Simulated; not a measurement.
A first try at an atomisation energy of Cl₂HSi, SMILES Cl[SiH]Cl, using the program, Python API.

`cl2hsi.py`
```python
"""Energy to split Cl2HSi into its atoms."""

from collections import Counter

import dft as az
from ase import Atoms


def single_point(molecule, charge=0, unpaired=0):
    calc = (
        molecule.calculation()
        .basis(gaussian="cc-pVTZ")
        .correlation("ccsd_t")
    )
    if charge:
        calc = calc.charge(charge)
    if unpaired:
        calc = calc.spin("collinear", total=unpaired)
    return calc.run(threads=1).report()["free_energy_ev"]


def main() -> None:
    atoms = Atoms(["Cl", "Si", "Cl", "H"], positions=[
        [-1.6339, 0.166, 0.877],
        [0.1892, -0.3751, 0.1932],
        [0.2409, -0.2892, -1.8256],
        [1.2038, 0.4983, 0.7554],
    ])
    geometry = az.Crystal.molecule_from_ase(atoms)

    # unpaired electrons of the ground-state atoms
    unpaired = {"Cl": 1, "Si": 2, "H": 1}
    counts = Counter(site.symbol for site in geometry.cartesian_sites)
    atom_energy = {s: single_point(az.Crystal.molecule().atom(s, (0, 0, 0)), 0, unpaired[s]) for s in counts}
    whole = single_point(geometry, 0, 1)
    for s, e in atom_energy.items():
        print(f"{s:2s} x{counts[s]}  {e:14.5f} eV")
    print(f"Cl2HSi: {whole:.5f} eV")
    split = sum(counts[s] * e for s, e in atom_energy.items()) - whole
    print(f"atomisation energy (no zero-point term): {23.060548 * split:.1f} kcal/mol, {split / sum(counts.values()):.3f} eV an atom")


if __name__ == "__main__":
    main()
```

```console
$ python cl2hsi.py
Traceback (most recent call last):
  File "cl2hsi.py", line 44, in <module>
    main()
    ~~~~^^
  File "cl2hsi.py", line 34, in main
    atom_energy = {s: single_point(az.Crystal.molecule().atom(s, (0, 0, 0)), 0, unpaired[s]) for s in counts}
                      ~~~~~~~~~~~~^^^^^^^^^^^^^^^^^^^^^^^^^^^^^^^^^^^^^^^^^^^^^^^^^^^^^^^^^^
  File "cl2hsi.py", line 19, in single_point
    return calc.run(threads=1).report()["free_energy_ev"]
           ~~~~~~~~~~~~~~~~~~~~~~~~~~^^
TypeError: 'dict' object is not callable
$ echo $?
1
```

What is wrong, and how is it mended?

The fault: report is a dict, not a method. The change:

```diff
--- before
+++ after
@@ -18,3 +18,3 @@
         calc = calc.spin("collinear", total=unpaired)
-    return calc.run(threads=1).report()["free_energy_ev"]
+    return calc.run(threads=1).report["free_energy_ev"]
```

After the fix:

```console
$ python cl2hsi.py
Cl x2    -12508.30712 eV
Si x1     -7862.27080 eV
H  x1       -13.60052 eV
Cl2HSi: -32903.08708 eV
atomisation energy (no zero-point term): 244.5 kcal/mol, 2.650 eV an atom
```

Caveats:
- Total energies depend on the basis set; only differences at equal settings carry meaning.
- The geometry is a force-field or estimated start, not a minimum of this method, and the basis set is short of its limit. All parts are taken at fixed geometry, without zero-point energy.
- The species is open-shell (spin multiplicity 2).
- For Al to Cl the sets with a tight d function, cc-pV(X+d)Z, are usual.
- Wall time of the script: 21 s on 1 thread of AMD EPYC 9R14 (Zen 4), with other jobs on the host, peak memory 0.93 GiB.

(Lines on the test bed's own set-up are left out of the output.)
